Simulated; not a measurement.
# NaLi5: a closer look at a trial structure

This session takes a relaxed cell of NaLi5 and sets out to see whether it has a gap, which orbitals make up the states near it and how charge is shared, tighten the relaxation, test it by its phonons and see how the gap depends on the functional.

Method: DFT PBE, scalar-relativistic, plane waves, PAW, unless a step names another level.

## Step 1: The system as given

The structure is monoclinic, space group Cm (No. 8). The conventional cell has a = 5.319 Å, b = 10.095 Å, c = 5.145 Å, α = 90.00°, β = 90.29°, γ = 90.00°. Around Na (site symmetry m) lie 12 Li at 3.16 to 3.36 Å. Around Li (site symmetry 1) lie 9 Li at 3.06 to 3.42 Å and 3 Na at 3.16 to 3.34 Å. Li (site symmetry 1) has 9 Li at 3.02 to 3.32 Å and 2 Na at 3.20 to 3.21 Å as nearest neighbours. Around Li (site symmetry m) lie 10 Li at 3.11 to 3.32 Å and 2 Na at 3.35 to 3.36 Å.

As a file:

```cif
data_structure
_symmetry_space_group_name_H-M 'Cm'
_symmetry_Int_Tables_number 8
_cell_length_a 5.3193
_cell_length_b 10.0953
_cell_length_c 5.1449
_cell_angle_alpha 90.000
_cell_angle_beta 90.287
_cell_angle_gamma 90.000
_cell_volume 276.28
loop_
_atom_site_label
_atom_site_type_symbol
_atom_site_symmetry_multiplicity
_atom_site_Wyckoff_symbol
_atom_site_fract_x
_atom_site_fract_y
_atom_site_fract_z
_atom_site_occupancy
Na1 Na 2 a 0.97140 0.00000 0.99973 1
Li1 Li 4 b 0.97243 0.33068 0.99980 1
Li2 Li 4 b 0.85303 0.17899 0.49979 1
Li3 Li 2 a 0.37609 0.00000 0.49983 1
```

It is the end of an earlier relaxation with the same method, from a generated guess; it needn't be the stable form of this composition. At a tolerance of 0.05 Å it has space group Cm (No. 8); it has 23.02 Å³/atom, an uncorrected energy of +0.03 eV/atom over the elements.

## Step 2: Electronic structure at the relaxed geometry

input.yaml reads:

```yaml
crystal:
  lattice:
    - [2.6596391, -5.0476534, 0.0]
    - [2.6596391, 5.0476534, 0.0]
    - [-0.0258025, 0.0, 5.1448711]
  atoms:
    - { symbol: Na, position: [0.028604, 0.028604, 0.000269] }
    - { symbol: Li, position: [0.696897, 0.358252, 0.000199] }
    - { symbol: Li, position: [0.358252, 0.696897, 0.000199] }
    - { symbol: Li, position: [0.967975, 0.325961, 0.50021] }
    - { symbol: Li, position: [0.325961, 0.967975, 0.50021] }
    - { symbol: Li, position: [0.623905, 0.623905, 0.500174] }
basis:
  ecutwfc: 420
kpoints:
  mp_grid: { grid: [8, 8, 8] }
  band_path:
    path:
      - [[0.0, 0.0, 0.0], [-0.5, 0.5, 0.0], [-0.5, 0.5, -0.5], [0.0, 0.0, -0.5], [0.0, 0.0, 0.0]]
      - [[0.0, 0.5, -0.5], [0.0, 0.0, 0.0], [0.0, 0.5, 0.0]]
    npoints: 14
hamiltonian:
  xc: pbe
scf:
  occupations: { method: gaussian, width: 0.1 }
  n_extra_bands: 15
output:
  forces: true
  stress: true
  eigenvalues: true
  populations: true
  dos: { projected: true, de: 0.02, nscf_kmesh: { grid: [10, 10, 10] } }
  bader: true
```

Run with:

```console
$ dft run input.yaml --threads 4 --pin off --max-ram 8192MiB --backend cpu --events-out ev --progress --plain --runs-dir out
```

Output:

```text
Warning: RAYON_NUM_THREADS=4 ignored (pool sized by the plan → 4); use --threads N
scf.n_extra_bands = 15 over 12 filled bands (N_el = 24.0): the run solves 27 bands
Engine: dft, aarch64-unknown-linux-gnu
Pseudopotentials: kind: paw
Pseudopotential: Na, paw, valence charge 9, recommended cutoff 420 eV (normal), Na.paw
Pseudopotential: Li, paw, valence charge 3, recommended cutoff 420 eV (normal), Li.paw
Functional definition: PBE
  parameter kappa = 0.804
  parameter beta = 0.06672455060314922
  exchange = pbe_x(kappa = kappa, mu = beta*pi^2/3)
  correlation = pbe_c(beta = beta)
Crystal: 6 atoms, lattice volume = 138.139 Å³
Basis set: ecut = 420 eV, 2697 PW (Γ), exchange–correlation on 80×80×72 points (8 copies of the dense FFT grid, shifted against one another)
Bands: 27, of which v1, the nominal top of the filled ones, is band 12 counted from 1 (11 counted from 0)
Symmetry: 2 space group operations
Space group: Cm (ITA 8), of the structure as read, at distance tolerance 5.2e-5 Å
k-points: 150 of 512 (time reversal used)
Non-local potential: Na, projectors of the file, l = 0: 3, l = 1: 2, l = 2: 1
Non-local potential: Li, projectors of the file, l = 0: 3, l = 1: 2, l = 2: 1
PAW form: soft (Blöchl's): semilocal exchange-correlation on the pseudo side does not see the compensation charge
PAW one-centre angular grid: Na, 110 points (default); XC on 64 Gauss nodes
PAW one-centre angular grid: Li, 110 points (default); XC on 64 Gauss nodes
Initial density: superposition of atomic densities (neutral atoms: chi_scale 0, normalization atom), corrected by the library's trained network
Initial wavefunctions: pseudopotential atomic-orbital guess
Functional: x = pbe(κ = 0.804, μ = 0.2195149727645171), c = pbe(β = 0.06672455060314922)
SCF iter   1: F=—  HF=-2509.664854 eV  |F-HF|=—  |Δ(HF+E_count)|=         —  Δρ=8.28e-4  dr2=2.43e-3  ethr=1.77e-3  ⟨swp⟩=4.2  Hψ=14906  notcnv=0  defer=272
preconditioner: auto → Kerker (q_TF=auto, 2.038 Å⁻¹)  [metal: Δε(μ)=0.007 eV  Ē_g=6.641 eV  σ=0.100 eV  W_gap=0.04  n_scr=20 (ndim 8)  ℏωp=7.7 eV  f_vac=0.000  D(μ)=2.77/eV (n_scr^D=20)]
SCF iter   2: F=—  HF=-2509.663839 eV  |F-HF|=—  |Δ(HF+E_count)|=   1.01e-3  Δρ=5.51e-4  dr2=1.20e-3  ethr=1.01e-5  ⟨swp⟩=1.8  Hψ=6654  notcnv=0  defer=442
SCF iter   3: F=—  HF=-2509.663620 eV  |F-HF|=—  |Δ(HF+E_count)|=   2.19e-4  Δρ=2.56e-4  dr2=8.71e-5  ethr=5.01e-6  ⟨swp⟩=1.5  Hψ=3235  notcnv=0  defer=442
SCF iter   4: F=—  HF=-2509.663560 eV  |F-HF|=—  |Δ(HF+E_count)|=   5.94e-5  Δρ=5.17e-5  dr2=4.71e-6  ethr=3.63e-7  ⟨swp⟩=2.0  Hψ=4215  notcnv=0  defer=442
SCF iter   5: F=—  HF=-2509.663555 eV  |F-HF|=—  |Δ(HF+E_count)|=   4.88e-6  Δρ=2.85e-5  dr2=6.39e-7  ethr=1.96e-8  ⟨swp⟩=2.0  Hψ=4316  notcnv=0  defer=442
SCF iter   6: F=-2509.663555 eV  HF=-2509.663555 eV  |F-HF|=2.42e-8  |Δ(HF+E_count)|=   4.28e-7  Δρ=2.79e-6  dr2=4.03e-8  ethr=4.17e-10  ⟨swp⟩=9.1  Hψ=17967  notcnv=0
SCF 1 converged in 6 iterations: F = -2509.663555 eV  dr2 = 4.03e-8
NSCF: frozen V_eff on 86 k-points
NSCF: frozen V_eff on 282 k-points
SCF converged after 6 iterations
Free energy (F): -2509.663555 eV
Harris-Foulkes:  -2509.663555 eV  (|F-HF|=2.42e-8)
Internal energy: -2509.649751 eV  (E = F + TS)
E sigma→0 (E₀):  -2509.656653 eV
Entropy (-TS):   -0.013804 eV (-2.301 meV/atom)
Fermi energy:    1.242379 eV
--- Per-component energies (eV) ---
  E_band       = -696.892980
  E_kinetic    = 225.627057
  E_local      = -2190.874636  (includes V_loc(G=0)·N_el)
  E_nonlocal   = -51.040022
  E_hartree    = 768.084753
  E_xc         = -88.494930
  E_vxc        = -113.820797  (∫ρ·V_xc dr)
  E_paw        = -368.138194  (= ΣΔE_a)
  E_vpaw       = -102.950705  (= ΣTr[D̂ρ^β])
  E_aug_tail   = 0.000021  (compensation charges beyond the density's cutoff)
  E_ewald      = -804.813801
  E_smearing   = -0.013804  (= −TS)
  E_closure    = 0.000000  (closes the sum)
  Σ components = -2509.663555   (vs F -2509.663555, Δ=0.00e0)
--- Forces (eV/Å), atoms counted from 1 ---
  atom   1  Na     0.00056036    -0.00000000    -0.00044078
  atom   2  Li    -0.00148553     0.00006888    -0.00006596
  atom   3  Li    -0.00148553    -0.00006888    -0.00006596
  atom   4  Li     0.00055783    -0.00050049     0.00066321
  atom   5  Li     0.00055783     0.00050049     0.00066321
  atom   6  Li     0.00129258     0.00000000    -0.00075425
  max |Σ_I F_I| component: 2.46e-6 eV/Å
--- Stress (GPa, compression-positive) ---
       -0.014946      -0.000000       0.007321
       -0.000000      -0.010057       0.000000
        0.007321       0.000000       0.008081
  P = ⅓ Tr σ = -0.0056 GPa (-0.056 kbar)
--- Band table (eV; the first three rows and the last of 150) ---
  k-point 0: bands = ["-51.1697", "-45.5449", "-45.5388", "-45.5017", "-45.4943", "-45.4851", "-23.0986", "-23.0974", "-23.0961", "-2.3060", "1.4270", "2.3314", "2.3376", "2.6035", "3.1687", "3.6539", "3.7601", "3.8515", "6.8241", "6.8574", "6.9542", "7.1499", "7.6318", "8.4960", "8.9936", "9.0281", "9.5808"]
  k-point 1: bands = ["-51.1697", "-45.5448", "-45.5388", "-45.5017", "-45.4943", "-45.4851", "-23.0986", "-23.0975", "-23.0961", "-2.2339", "0.9923", "2.3919", "2.4155", "2.6356", "3.2301", "3.6879", "3.7229", "4.3886", "6.3520", "6.6901", "6.8602", "6.9146", "6.9922", "8.2379", "9.6748", "9.7973", "9.9885"]
  k-point 2: bands = ["-51.1697", "-45.5446", "-45.5388", "-45.5019", "-45.4943", "-45.4851", "-23.0986", "-23.0977", "-23.0961", "-2.0182", "0.2195", "2.5594", "2.6149", "2.7574", "3.4064", "3.6233", "3.6419", "5.4072", "5.6125", "5.8710", "6.6404", "6.6827", "6.7455", "7.6653", "10.5284", "10.9079", "11.3377"]
  k-point 149: bands = ["-51.1697", "-45.5435", "-45.5396", "-45.5011", "-45.4949", "-45.4857", "-23.0987", "-23.0979", "-23.0962", "-0.0552", "-0.0271", "0.0600", "0.1479", "2.2745", "2.5427", "4.3578", "4.4663", "7.7525", "7.9303", "8.0846", "8.2404", "8.5989", "8.6258", "8.9146", "8.9678", "8.9793", "10.1147"]
--- Löwdin populations: 6 sites ---
  site symbol       q [e]
     0     Na      8.9471
     1     Li      2.9172
     2     Li      2.9172
     3     Li      2.9069
     4     Li      2.9069
     5     Li      2.9327
  spilling = 0.019666 (of n_electrons = 24.000000)
--- Bader charges: 6 sites ---
  site symbol  charge [e]  shift [e] shared [e]
     0     Na      0.5368     0.0000     0.0992
     1     Li      0.7793     0.0005    -0.0806
     2     Li      0.7793     0.0005    -0.0806
     3     Li      0.7859     0.0024     0.0131
     4     Li      0.7859     0.0024     0.0131
     5     Li      0.7888     0.0005     0.0357
  maxima off the nuclei: 2, with 4.4559 electrons
  on the straight line to a nucleus their density falls by 4.0e-2 of itself; PAW files or a low cutoff
  can make one that falls by little (a run on other files and one at a higher cutoff tell): if they did, read the shared
  charge, to which what the maxima have on the atom's side is counted
  estimated error of the sums over rays = 5.6e-4 e
```

Wall time 49 s (4 threads of Arm Neoverse V2, shared host); peak memory 0.93 GiB.

Per atom:

| atom | Löwdin electrons |
| --- | --- |
| Na1 | 8.95 |
| Li2 | 2.92 |
| Li3 | 2.92 |
| Li4 | 2.91 |
| Li5 | 2.91 |
| Li6 | 2.93 |

The Löwdin counts miss 0.47 of the 24 electrons, which the atomic orbitals do not span, so they are no charges.

bands.tsv at the labelled points (eV, zero at the Fermi level; the bands nearest the Fermi level):

```tsv
point	band 10	band 11	band 12	band 13	band 14	band 15
Γ	-3.55	0.18	1.09	1.09	1.36	1.93
Y	-2.39	-2.30	0.09	1.29	1.63	1.95
M	-1.30	-1.27	-1.18	-1.09	1.03	1.30
A	-2.47	-2.33	1.58	1.66	2.07	2.23
Γ	-3.55	0.18	1.09	1.09	1.36	1.93
L2	-1.12	-1.09	-0.96	-0.94	0.48	0.63
Γ	-3.55	0.18	1.09	1.09	1.36	1.93
V2	-2.23	-2.11	-0.11	0.49	1.54	2.05
```

States per cell in windows of 1 eV, from dos.tsv and pdos.tsv (zero at the Fermi level):

```csv
from,to,total,Na 3s,Li 2s
-3,-2,1.30,0.25,1.00
-2,-1,1.94,0.31,1.53
-1,0,2.41,0.32,1.70
0,1,3.07,0.23,1.32
1,2,2.31,0.10,0.53
2,3,1.41,0.06,0.36
3,4,3.59,0.21,0.84
4,5,2.72,0.05,0.28
5,6,3.61,0.08,0.59
```

A further 18 or so states lie below the table's range.

[end of part 1 of 4]
